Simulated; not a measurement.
# PrOs2C: a trial structure relaxed, part 3 of 3

Where does this trial cell of PrOs2C go when cell and atoms are let free?

DFT PBE, scalar-relativistic, plane waves, PAW; 4f electrons in the core of a trivalent norm-conserving potential. The steps go on from the part before.

## Step 4: Spin check on a coarse mesh

input.yaml

```yaml
crystal:
  lattice:
    - [4.1514445306, 0.0, 0.0]
    - [-2.0757222653, 3.5952564259, 0.0]
    - [0.0, 0.0, 4.9937255128]
  atoms:
    - { symbol: Pr, position: [0.0, 0.0, 0.0] }
    - { symbol: Os, position: [0.3333333333, 0.6666666667, 0.5], spin: 1.0 }
    - { symbol: Os, position: [0.6666666667, 0.3333333333, 0.5], spin: 1.0 }
    - { symbol: C, position: [0.0, 0.0, 0.5] }
basis:
  ecutwfc: 660
kpoints:
  mp_grid: { grid: [6, 6, 4] }
hamiltonian:
  xc: pbe
  pseudopotentials:
    kind: paw
    paw: { Pr: "pseudopotentials/pbe/nc/lanthanide_3plus/Pr.nc.paw" }
scf:
  occupations: { method: gaussian, width: 0.1 }
  lower_state_search: "off"
output:
  forces: true
  stress: true
  eigenvalues: true
  populations: true
magnetization:
  spin_polarized: true
```

Run with:

```sh
> dft run input.yaml --threads 1 --pin off --max-ram 2560MiB --backend cpu --events-out ev --progress --plain --runs-dir out
```

The program printed, shortened:

```text
[...]
SCF converged after 16 iterations
Magnetization: -0.0000 μB (23.5000 up, 23.5000 down)
Absolute magnetization: 0.0000 μB (∫|ρ↑−ρ↓|, with the PAW one-centre terms)
Spin contamination: 0.0000 ħ² per cell (⟨S²⟩ above its minimum at these occupations)
[...]
        0.058671       0.000000       0.000000
       -0.000000       0.058671       0.000000
        0.000000       0.000000       0.237877
  P = ⅓ Tr σ = 0.1184 GPa (1.184 kbar)
--- Band table (eV; the first three rows and the last of 42) ---
[...]
--- Löwdin populations: 4 sites ---
  site symbol       q [e]    m [muB]
     0     Pr     10.8395     0.0000
     1     Os     15.5518    -0.0000
     2     Os     15.5518    -0.0000
     3      C      4.7878    -0.0000
  spilling = 0.005728 (of n_electrons = 47.000000)
```

It took 36 s on 1 thread of Arm Neoverse N1, shared host; peak memory 0.45 GiB.

By site:

```tsv
atom	Löwdin electrons
Pr1	10.84
Os2	15.55
Os3	15.55
C4	4.79
```

The Löwdin counts miss 0.27 of the 47 electrons, which the atomic orbitals do not span, so they are no charges.

The same cell is solved with trial moments on Os. The largest site moment that stays is 0.00 μB and the cell's total 0.00 μB. The workflow keeps spin only above 0.25 μB on a site, so the next run goes without spin.

## Step 5: Final relaxation

The end of the coarse run is made exact in the group found at a tolerance of 0.06 Å and reduced to its primitive cell.

input.yaml

```yaml
crystal:
  lattice:
    - [4.1514445306, 0.0, 0.0]
    - [-2.0757222653, 3.5952564259, 0.0]
    - [0.0, 0.0, 4.9937255128]
  atoms:
    - { symbol: Pr, position: [0.0, 0.0, 0.0] }
    - { symbol: Os, position: [0.3333333333, 0.6666666667, 0.5] }
    - { symbol: Os, position: [0.6666666667, 0.3333333333, 0.5] }
    - { symbol: C, position: [0.0, 0.0, 0.5] }
basis:
  ecutwfc: 660
kpoints:
  mp_grid: { grid: [12, 12, 10] }
hamiltonian:
  xc: pbe
  pseudopotentials:
    kind: paw
    paw: { Pr: "pseudopotentials/pbe/nc/lanthanide_3plus/Pr.nc.paw" }
scf:
  occupations: { method: gaussian, width: 0.1 }
output:
  forces: true
  stress: true
  eigenvalues: true
  write_density: true
  write_potential: true
  elf: true
  volumetric_format: npy
relax:
  adjacent_minimum: "off"
  f_tol: 0.01
  max_steps: 80
  cell: { stress_tol: 0.05 }
```

Run with:

```sh
> dft run input.yaml --threads 1 --pin off --max-ram 2560MiB --backend cpu --events-out ev --progress --plain --runs-dir out
```

The program printed:

```text
Warning: RAYON_NUM_THREADS=1 ignored (pool sized by the plan → 1); use --threads N
Pr: read from a norm-conserving record beside PAW files; such a site has no one-centre terms, and under a hybrid no exact exchange with its core (scaled_semilocal), whatever hamiltonian.pseudopotentials.frozen_core_exchange says
[... 10 set-up lines as earlier in the session ...]
Crystal: 4 atoms, lattice volume = 74.534 Å³
Basis set: ecut = 660 eV, 2895 PW (Γ), exchange–correlation on 72×72×90 points (8 copies of the dense FFT grid, shifted against one another)
Bands: 29, of which v1, the nominal top of the filled ones, is band 24 counted from 1 (23 counted from 0)
[... 1 set-up line as earlier in the session ...]
Space group: P6/mmm (ITA 191), of the structure as read, at distance tolerance 4.2e-5 Å
k-points: 114 of 1440
[... 6 set-up lines as earlier in the session ...]
Initial density: superposition of atomic densities (chi_scale 0.1, normalization cell, long waves kept (reshape's long-wave potential 0.00 eV rms))
[... 2 set-up lines as earlier in the session ...]
SCF iter   1: F=—  HF=-24023.360668 eV  |F-HF|=—  |Δ(HF+E_count)|=         —  Δρ=1.06e-1  dr2=2.01e1  ethr=3.10e-3  ⟨swp⟩=4.9  Hψ=11612  notcnv=0
preconditioner: auto → Kerker (q_TF=auto, 2.526 Å⁻¹)  [metal: Δε(μ)=0.025 eV  Ē_g=9.164 eV  σ=0.100 eV  W_gap=0.14  n_scr=22 (ndim 8)  ℏωp=23.2 eV  f_vac=0.000  D(μ)=3.28/eV (n_scr^D=22)]
SCF iter   2: F=—  HF=-24020.809327 eV  |F-HF|=—  |Δ(HF+E_count)|=    2.55e0  Δρ=4.31e-2  dr2=3.02e0  ethr=3.10e-3  ⟨swp⟩=2.9  Hψ=6144  notcnv=0  defer=75
SCF iter   3: F=—  HF=-24020.347798 eV  |F-HF|=—  |Δ(HF+E_count)|=   4.62e-1  Δρ=8.82e-3  dr2=8.94e-2  ethr=3.10e-3  ⟨swp⟩=2.6  Hψ=5572  notcnv=0  defer=72
SCF iter   4: F=—  HF=-24020.329733 eV  |F-HF|=—  |Δ(HF+E_count)|=   1.81e-2  Δρ=1.79e-3  dr2=2.22e-3  ethr=1.90e-4  ⟨swp⟩=2.7  Hψ=6061  notcnv=0  defer=65
SCF iter   5: F=—  HF=-24020.329607 eV  |F-HF|=—  |Δ(HF+E_count)|=   1.26e-4  Δρ=4.57e-4  dr2=1.30e-4  ethr=4.73e-6  ⟨swp⟩=2.2  Hψ=4487  notcnv=0  defer=65
SCF iter   6: F=—  HF=-24020.329621 eV  |F-HF|=—  |Δ(HF+E_count)|=   1.48e-5  Δρ=1.30e-4  dr2=2.16e-5  ethr=2.76e-7  ⟨swp⟩=2.1  Hψ=4777  notcnv=0  defer=65
SCF iter   7: F=—  HF=-24020.329618 eV  |F-HF|=—  |Δ(HF+E_count)|=   3.15e-6  Δρ=3.97e-5  dr2=4.34e-6  ethr=4.59e-8  ⟨swp⟩=1.5  Hψ=3736  notcnv=0  defer=66
SCF iter   8: F=—  HF=-24020.329618 eV  |F-HF|=—  |Δ(HF+E_count)|=   4.84e-7  Δρ=1.25e-5  dr2=2.59e-7  ethr=9.22e-9  ⟨swp⟩=2.0  Hψ=3796  notcnv=0  defer=66
SCF iter   9: F=-24020.329618 eV  HF=-24020.329618 eV  |F-HF|=7.80e-9  |Δ(HF+E_count)|=   4.60e-8  Δρ=3.92e-6  dr2=1.22e-8  ethr=2.13e-10  ⟨swp⟩=12.5  Hψ=21912  notcnv=0
the search or the solves at the SCF's close seem to have found levels that the self-consistency loop had missed (the run counts 2). By its estimate they hold under 1e-12 electrons; where the run keeps them, the occupations were computed again with them
SCF 1 converged in 9 iterations: F = -24020.329618 eV  dr2 = 1.22e-8
relax step   1: F+E_penalty+E_count = -24020.32961775 eV  Δ(F+E_penalty+E_count) = +0.000e0 eV  max|allowed force component| = 2.220e-16 eV/Å  Δτ_max = 0.0000 Å  P = +0.397 GPa  Ω = 74.534 Å³  (9 SCF iters, dr2 threshold 1.00e-7 eV, accepted)
Crystal: 4 atoms, lattice volume = 74.851 Å³
[... 2 set-up lines as earlier in the session ...]
iter 1 solved again at ethr=1.17e-6 eV; its pass at ethr=3.10e-3 eV (dr2=5.50e-4 eV) is discarded
SCF iter   1: F=—  HF=-24020.329728 eV  |F-HF|=—  |Δ(HF+E_count)|=         —  Δρ=5.99e-4  dr2=5.71e-4  ethr=1.17e-6  ⟨swp⟩=2.2  Hψ=15900  notcnv=0
preconditioner: auto → Kerker (q_TF=auto, 2.525 Å⁻¹)  [metal: Δε(μ)=0.006 eV  Ē_g=8.848 eV  σ=0.100 eV  W_gap=0.04  n_scr=22 (ndim 8)  ℏωp=23.1 eV  f_vac=0.000  D(μ)=2.81/eV (n_scr^D=22)]
SCF iter   2: F=—  HF=-24020.329663 eV  |F-HF|=—  |Δ(HF+E_count)|=   6.52e-5  Δρ=2.62e-4  dr2=1.23e-4  ethr=1.17e-6  ⟨swp⟩=1.1  Hψ=3338  notcnv=0
SCF iter   3: F=—  HF=-24020.329641 eV  |F-HF|=—  |Δ(HF+E_count)|=   2.19e-5  Δρ=4.97e-5  dr2=3.62e-6  ethr=2.62e-7  ⟨swp⟩=1.7  Hψ=3563  notcnv=0
iter 4 did not close the SCF: its close was put off for the readings that it lacked (scf_convergence_deferred on its scf_iter line)
SCF iter   4: F=-24020.329640 eV  HF=-24020.329640 eV  |F-HF|=4.61e-8  |Δ(HF+E_count)|=   8.90e-7  Δρ=9.49e-6  dr2=8.41e-8  ethr=7.71e-9  ⟨swp⟩=2.2  Hψ=4467  notcnv=0
iter 5 did not close the SCF: its close was put off for the readings that it lacked (scf_convergence_deferred on its scf_iter line)
SCF iter   5: F=-24020.329640 eV  HF=-24020.329640 eV  |F-HF|=1.16e-9  |Δ(HF+E_count)|=   8.77e-9  Δρ=2.08e-6  dr2=4.09e-9  ethr=1.79e-10  ⟨swp⟩=2.1  Hψ=4517  notcnv=0
SCF iter   6: F=-24020.329640 eV  HF=-24020.329640 eV  |F-HF|=3.27e-11  |Δ(HF+E_count)|=  6.55e-11  Δρ=3.90e-7  dr2=1.65e-10  ethr=8.71e-12  ⟨swp⟩=5.3  Hψ=18430  notcnv=0
SCF 2 converged in 6 iterations: F = -24020.329640 eV  dr2 = 1.65e-10
relax step   2: F+E_penalty+E_count = -24020.32964048 eV  Δ(F+E_penalty+E_count) = -2.273e-5 eV  max|allowed force component| = 9.830e-17 eV/Å  Δτ_max = 0.0000 Å  P = -0.392 GPa  Ω = 74.851 Å³  energy of the carried Pulay correction = -1.072e-5 eV  (6 SCF iters, dr2 threshold 4.00e-7 eV, accepted)
Crystal: 4 atoms, lattice volume = 74.678 Å³
iter 1 solved again at ethr=4.40e-7 eV; its pass at ethr=3.10e-3 eV (dr2=2.07e-4 eV) is discarded
SCF iter   1: F=—  HF=-24020.329888 eV  |F-HF|=—  |Δ(HF+E_count)|=         —  Δρ=3.69e-4  dr2=2.10e-4  ethr=4.40e-7  ⟨swp⟩=2.4  Hψ=15933  notcnv=0
preconditioner: auto → Kerker (q_TF=auto, 2.526 Å⁻¹)  [metal: Δε(μ)=0.019 eV  Ē_g=8.859 eV  σ=0.100 eV  W_gap=0.11  n_scr=22 (ndim 8)  ℏωp=23.1 eV  f_vac=0.000  D(μ)=2.75/eV (n_scr^D=22)]
SCF iter   2: F=—  HF=-24020.329859 eV  |F-HF|=—  |Δ(HF+E_count)|=   2.86e-5  Δρ=1.56e-4  dr2=4.29e-5  ethr=4.40e-7  ⟨swp⟩=1.1  Hψ=3355  notcnv=0
SCF iter   3: F=—  HF=-24020.329853 eV  |F-HF|=—  |Δ(HF+E_count)|=   6.72e-6  Δρ=2.84e-5  dr2=8.52e-7  ethr=9.13e-8  ⟨swp⟩=1.7  Hψ=3620  notcnv=0
iter 4 did not close the SCF: its close was put off for the readings that it lacked (scf_convergence_deferred on its scf_iter line)
SCF iter   4: F=-24020.329853 eV  HF=-24020.329853 eV  |F-HF|=6.45e-9  |Δ(HF+E_count)|=   2.00e-7  Δρ=4.66e-6  dr2=1.65e-8  ethr=1.81e-9  ⟨swp⟩=2.1  Hψ=4536  notcnv=0
iter 5 did not close the SCF: its close was put off for the readings that it lacked (scf_convergence_deferred on its scf_iter line)
SCF iter   5: F=-24020.329853 eV  HF=-24020.329853 eV  |F-HF|=2.80e-10  |Δ(HF+E_count)|=  3.71e-10  Δρ=1.09e-6  dr2=1.24e-9  ethr=3.51e-11  ⟨swp⟩=2.1  Hψ=4691  notcnv=0
SCF iter   6: F=-24020.329853 eV  HF=-24020.329853 eV  |F-HF|=5.82e-11  |Δ(HF+E_count)|=  2.18e-11  Δρ=2.80e-7  dr2=1.18e-10  ethr=2.65e-12  ⟨swp⟩=5.0  Hψ=17759  notcnv=0
SCF 3 converged in 6 iterations: F = -24020.329853 eV  dr2 = 1.18e-10
relax step   3: F+E_penalty+E_count = -24020.32985252 eV  Δ(F+E_penalty+E_count) = -2.120e-4 eV  max|allowed force component| = 3.920e-16 eV/Å  Δτ_max = 0.0000 Å  P = -0.000 GPa  Ω = 74.678 Å³  energy of the carried Pulay correction = -4.941e-6 eV  (6 SCF iters, dr2 threshold 4.00e-7 eV, accepted)
[... 1 set-up line as earlier in the session ...]
iter 1 solved again at ethr=1.99e-7 eV; its pass at ethr=3.10e-3 eV (dr2=9.33e-5 eV) is discarded
SCF iter   1: F=—  HF=-24020.329856 eV  |F-HF|=—  |Δ(HF+E_count)|=         —  Δρ=3.42e-5  dr2=1.26e-8  ethr=1.99e-7  ⟨swp⟩=3.2  Hψ=21030  notcnv=0
eigensolver tolerance schedule: the retry pair's looser diagonalisation over-reported the residual by 7387.03 of it (diagonalisation noise at 0.90 of the residual, at the tolerance the schedule requests for it); recorded, not acted on — ethr = c·dr2/N_el stays at c = 1.0e-1
preconditioner: auto → Kerker (q_TF=auto, 2.526 Å⁻¹)  [metal: Δε(μ)=0.015 eV  Ē_g=8.858 eV  σ=0.100 eV  W_gap=0.08  n_scr=22 (ndim 8)  ℏωp=23.1 eV  f_vac=0.000  D(μ)=2.77/eV (n_scr^D=22)]
SCF iter   2: F=—  HF=-24020.329856 eV  |F-HF|=—  |Δ(HF+E_count)|=   4.58e-7  Δρ=1.73e-5  dr2=3.41e-9  ethr=2.69e-11  ⟨swp⟩=3.3  Hψ=8226  notcnv=0
SCF iter   3: F=—  HF=-24020.329857 eV  |F-HF|=—  |Δ(HF+E_count)|=   1.69e-6  Δρ=2.27e-6  dr2=1.85e-10  ethr=7.26e-12  ⟨swp⟩=2.2  Hψ=4437  notcnv=0
iter 4 did not close the SCF: its close was put off for the readings that it lacked (scf_convergence_deferred on its scf_iter line)
SCF iter   4: F=-24020.329857 eV  HF=-24020.329857 eV  |F-HF|=1.46e-11  |Δ(HF+E_count)|=   2.87e-8  Δρ=2.10e-7  dr2=3.18e-11  ethr=1.00e-12  ⟨swp⟩=1.0  Hψ=3307  notcnv=0
iter 5 did not close the SCF: its close was put off for the readings that it lacked (scf_convergence_deferred on its scf_iter line)
SCF iter   5: F=-24020.329857 eV  HF=-24020.329857 eV  |F-HF|=1.46e-11  |Δ(HF+E_count)|=  1.09e-11  Δρ=7.92e-8  dr2=5.37e-12  ethr=1.00e-12  ⟨swp⟩=1.0  Hψ=3306  notcnv=0
iter 6 did not close the SCF: its close was put off for the readings that it lacked (scf_convergence_deferred on its scf_iter line)
SCF iter   6: F=-24020.329857 eV  HF=-24020.329857 eV  |F-HF|=0.00e0  |Δ(HF+E_count)|=    0.00e0  Δρ=3.51e-8  dr2=7.47e-13  ethr=1.00e-12  ⟨swp⟩=1.0  Hψ=3306  notcnv=0
iter 7 did not close the SCF: its close was put off for the readings that it lacked (scf_convergence_deferred on its scf_iter line)
SCF iter   7: F=-24020.329857 eV  HF=-24020.329857 eV  |F-HF|=3.64e-12  |Δ(HF+E_count)|=    0.00e0  Δρ=1.78e-8  dr2=1.51e-13  ethr=1.00e-12  ⟨swp⟩=1.0  Hψ=3306  notcnv=0
SCF iter   8: F=-24020.329857 eV  HF=-24020.329857 eV  |F-HF|=3.64e-12  |Δ(HF+E_count)|=  3.64e-12  Δρ=1.02e-8  dr2=5.13e-14  ethr=1.00e-12  ⟨swp⟩=2.9  Hψ=10129  notcnv=0
SCF 4 converged in 8 iterations: F = -24020.329857 eV  dr2 = 5.13e-14
relax step   4: F+E_penalty+E_count = -24020.32985725 eV  Δ(F+E_penalty+E_count) = -4.736e-6 eV  max|allowed force component| = 3.816e-16 eV/Å  Δτ_max = 0.0000 Å  P = -0.000 GPa  Ω = 74.678 Å³  stress off target by 1.14e-2 GPa  SCF on the basis re-selected at this cell (its energy is not comparable with the rows above)  (8 SCF iters)
basis re-selected at this cell: Δ(F+E_penalty+E_count) = -4.736e-6 eV, ΔP = -0.000 GPa vs the last step (what re-selecting the basis moved, of the pressure what is left beyond the Pulay correction that the steps carried, after the strain that the cell walked since its last selection, with what the two solves' SCF thresholds leave and, on support functions, any second-order correction that the steps lacked; it is no measure of the basis error at this ecutwfc). This SCF's stress stands 1.14e-2 GPa from its target on what of the cell is left free (relax.cell.stress_tol is 5.00e-2 GPa) and its largest allowed force component is 3.82e-16 eV/Å (relax.f_tol is 1.00e-2 eV/Å): within both
SCF converged after 8 iterations
Free energy (F): -24020.329857 eV
Harris-Foulkes:  -24020.329857 eV  (|F-HF|=3.64e-12)
Internal energy: -24020.316004 eV  (E = F + TS)
E sigma→0 (E₀):  -24020.322931 eV
Entropy (-TS):   -0.013853 eV (-3.463 meV/atom)
Fermi energy:    15.654545 eV
--- Per-component energies (eV) ---
  E_band       = -440.921535
  E_kinetic    = 1440.467329
  E_local      = -3913.467855  (includes V_loc(G=0)·N_el)
  E_nonlocal   = 87.254334
  E_hartree    = 1584.340552
  E_xc         = -812.257790
  E_vxc        = -798.613553  (∫ρ·V_xc dr)
  E_paw        = -18122.489215  (= ΣΔE_a)
  E_vpaw       = -425.242715  (= ΣTr[D̂ρ^β])
  E_aug_tail   = -0.000171  (compensation charges beyond the density's cutoff)
  E_ewald      = -4284.163187
  E_smearing   = -0.013853  (= −TS)
  E_closure    = -0.000000  (closes the sum)
  Σ components = -24020.329857   (vs F -24020.329857, Δ=0.00e0)
--- Forces (eV/Å), atoms counted from 1 ---
  atom   1  Pr     0.00000000     0.00000000     0.00000000
  atom   2  Os     0.00000000     0.00000000     0.00000000
  atom   3  Os     0.00000000    -0.00000000    -0.00000000
  atom   4  C      0.00000000     0.00000000     0.00000000
  max |Σ_I F_I| component: 5.55e-17 eV/Å
--- Stress (GPa, compression-positive) ---
       -0.005950       0.000000      -0.000000
        0.000000      -0.005950      -0.000000
       -0.000000      -0.000000       0.011364
  P = ⅓ Tr σ = -0.0002 GPa (-0.002 kbar)
--- Band table (eV; the first three rows and the last of 114) ---
  k-point 0: bands = ["-70.9897", "-70.7621", "-31.0607", "-31.0607", "-30.2128", "-29.9242", "-29.9242", "-29.9167", "-20.5397", "-2.6254", "-2.4116", "-2.4116", "2.9423", "9.7226", "9.7226", "11.0188", "12.0309", "12.0309", "12.7895", "12.7895", "13.6040", "14.2622", "14.6408", "14.6408", "15.2002", "17.0982", "17.0982", "18.9518", "19.1214"]
  k-point 1: bands = ["-70.9897", "-70.7621", "-31.0607", "-31.0607", "-30.2128", "-29.9242", "-29.9242", "-29.9167", "-20.5393", "-2.6556", "-2.4111", "-2.4111", "3.0375", "9.6962", "9.6962", "11.0843", "12.0026", "12.0026", "12.7951", "12.7951", "13.5315", "14.0994", "14.7058", "14.7058", "15.2300", "17.1919", "17.1919", "17.7142", "19.8896"]
  k-point 2: bands = ["-70.9897", "-70.7621", "-31.0607", "-31.0607", "-30.2129", "-29.9242", "-29.9242", "-29.9167", "-20.5384", "-2.7316", "-2.4097", "-2.4097", "3.2928", "9.6292", "9.6292", "11.2664", "11.9326", "11.9326", "12.8077", "12.8077", "13.1792", "13.8862", "14.8776", "14.8776", "15.3103", "16.5050", "17.4494", "17.4494", "19.7123"]
  k-point 113: bands = ["-70.8766", "-70.8766", "-31.2061", "-30.5008", "-30.5008", "-30.0657", "-30.0657", "-29.7636", "-20.5138", "-2.7785", "-2.6161", "-2.6161", "4.9728", "9.7191", "9.7191", "9.7955", "11.5768", "11.9063", "11.9063", "12.9185", "12.9185", "13.6399", "13.6399", "14.2840", "16.4938", "16.4938", "16.7703", "18.8456", "20.5505"]
--- Relaxed structure (3 steps of the walk, 3 accepted, 1 SCFs on fresh bases) ---
  F+E_penalty+E_count = -24020.32985725 eV   max|allowed force component| = 3.816e-16 eV/Å   (the final SCF, on the basis selected at the relaxed cell)
  cell:  # Å, volume = 74.6775 Å³
    - [4.155401338306899, 0.0, -3.79972175056202e-34]
    - [-2.0777006691534496, 3.5986831218936293, 3.545188656930504e-34]
    - [-3.0470947815015742e-34, 2.285321086126181e-34, 4.993825634946201]
  atoms:
    - { symbol: Pr, position: [-1.9928773257982535e-34, -1.0044119856683984e-35, 3.592430355526368e-35] }
    - { symbol: Os, position: [0.33333333333333337, 0.6666666666666669, 0.49999999999999994] }
    - { symbol: Os, position: [0.6666666666666667, 0.33333333333333337, 0.49999999999999994] }
    - { symbol: C, position: [1.5773914444352952e-34, 3.9060466109326526e-35, 0.49999999999999994] }
```

Run time: 3.7 min. Hardware: 1 thread of Arm Neoverse N1, shared host; peak memory 0.61 GiB.

The steps of the relaxation:

```
step  E - E(step 1) (eV/cell)  largest force component (eV/Å)  pressure (GPa)  volume (Å³)
   1                   0.0000                          0.0000            0.40        74.53
   2                   0.0000                          0.0000           -0.39        74.85
   3                  -0.0002                          0.0000            0.00        74.68
   4                  -0.0002                          0.0000            0.00        74.68
```

Step 1 is the start. Step 4 repeats the geometry before it on a plane-wave basis chosen anew for that cell, so its energy need not be comparable with the rows above.

|  | before | after | change |
| --- | --- | --- | --- |
| a (Å) | 4.151 | 4.155 | +0.1 % |
| b (Å) | 4.151 | 4.155 | +0.1 % |
| c (Å) | 4.994 | 4.994 | 0.0 % |
| volume (Å³/atom) | 18.63 | 18.67 | +0.2 % |
| shortest distance (Å) | 2.397 | 2.399 | +0.1 % |
| space group (0.01 Å) | P6/mmm | P6/mmm | same |

Forces and stress were held to the start's 24 operations: a distortion of lower symmetry was not tested.

Density in a lattice plane of the grid's cell (edges 4.16 and 4.16 Å, at 0.500 of the third edge), which holds Os and C.

Ten even steps from ' ' (0.41 e/Å³) to '@' (7.94 e/Å³):
```
......                                    ......
....              ........                ......
              ..::------::..                    
            ::==****##**==::                    
        ..::++##@@@@@@##++::                    
        ::++%%@@@@@@@@##==::                    
      ..==**@@@@@@@@%%++--..                    
    ..::==##@@@@@@%%**--..                      
    ..::==**%%%%##++--..        ....::::....    
    ..::--==++==--::..      ..::--==++==--::..  
      ....::::....        ..--++##%%%%**==::..  
                        ..--**%%@@@@@@##==::..  
                      ..--++%%@@@@@@@@**==..    
                      ::==##@@@@@@@@%%++::      
                      ::++##@@@@@@##++::..      
                      ::==**##****==::          
                      ..::------::..            
........                ........              ..
........                                    ....
........                                  ......
```
Columns run along the first of these edges and rows up along the second, over one cell in 24 and 20 even steps from the bottom left corner. Atoms in the plane (fractional): Os at (0.33, 0.67), Os at (0.67, 0.33), C at (0.00, 0.00).

ELF in the same plane.

Values, 12 rows by 12 columns:
```
0.43 0.71 0.56 0.27 0.29 0.41 0.41 0.29 0.25 0.58 0.72 0.46
0.72 0.56 0.26 0.34 0.59 0.63 0.59 0.32 0.21 0.57 0.73 0.72
0.49 0.27 0.34 0.68 0.61 0.64 0.69 0.33 0.25 0.47 0.57 0.58
0.32 0.29 0.59 0.61 0.28 0.61 0.59 0.29 0.32 0.25 0.21 0.25
0.41 0.41 0.63 0.64 0.61 0.62 0.43 0.39 0.29 0.33 0.32 0.29
0.46 0.41 0.59 0.69 0.59 0.43 0.44 0.43 0.59 0.69 0.59 0.41
0.41 0.29 0.32 0.33 0.29 0.39 0.43 0.62 0.61 0.64 0.63 0.41
0.32 0.25 0.21 0.25 0.32 0.29 0.59 0.61 0.28 0.61 0.59 0.29
0.49 0.58 0.57 0.47 0.25 0.33 0.69 0.64 0.61 0.68 0.34 0.27
0.72 0.72 0.73 0.57 0.21 0.32 0.59 0.63 0.59 0.34 0.26 0.56
0.43 0.46 0.72 0.58 0.25 0.29 0.41 0.41 0.29 0.27 0.56 0.71
0.04 0.43 0.72 0.49 0.32 0.41 0.46 0.41 0.32 0.49 0.72 0.43
```
Columns run along the first of these edges and rows up along the second, over one cell in 12 and 12 even steps from the bottom left corner. Atoms in the plane (fractional): Os at (0.33, 0.67), Os at (0.67, 0.33), C at (0.00, 0.00).

Both are smooth fields of the valence electrons: close to the nuclei they are not physical.

Outside the cores ELF peaks at 0.81 in the shell around C, 0.7 Å from C; 0.49 beside Os, off the lines to its neighbours, 1.5 Å from Os; 0.48 between the atoms, 1.4 Å from Os.

## Step 6: Results

This closing draws on all 3 parts. Changes of volume or cell count from the first structure of part 1.

| quantity | value |
| --- | --- |
| symmetry at the end (tolerance 0.05 Å) | space group P6/mmm (No. 191) |
| conventional cell | a = 4.155 Å, b = 4.155 Å, c = 4.994 Å, α = 90.00°, β = 90.00°, γ = 120.00° |
| volume | 18.67 Å³/atom |
| energy over the elements | +0.57 eV/atom |
| gap on the mesh | none (metal) |

The space group P6/mmm (No. 191) is kept, and the volume per atom shrinks by 15.2 % from the first guess. The formation energy is positive, so the separate elements lie lower. No finished test with a distortion of lower symmetry is shown, so the end may be a saddle point. The runs treat Os, Pr without spin-orbit coupling. The lanthanide's 4f electrons sit in the core of its potential, so it is trivalent by construction and shows no f bands or moments. Other magnetic orders were not searched.

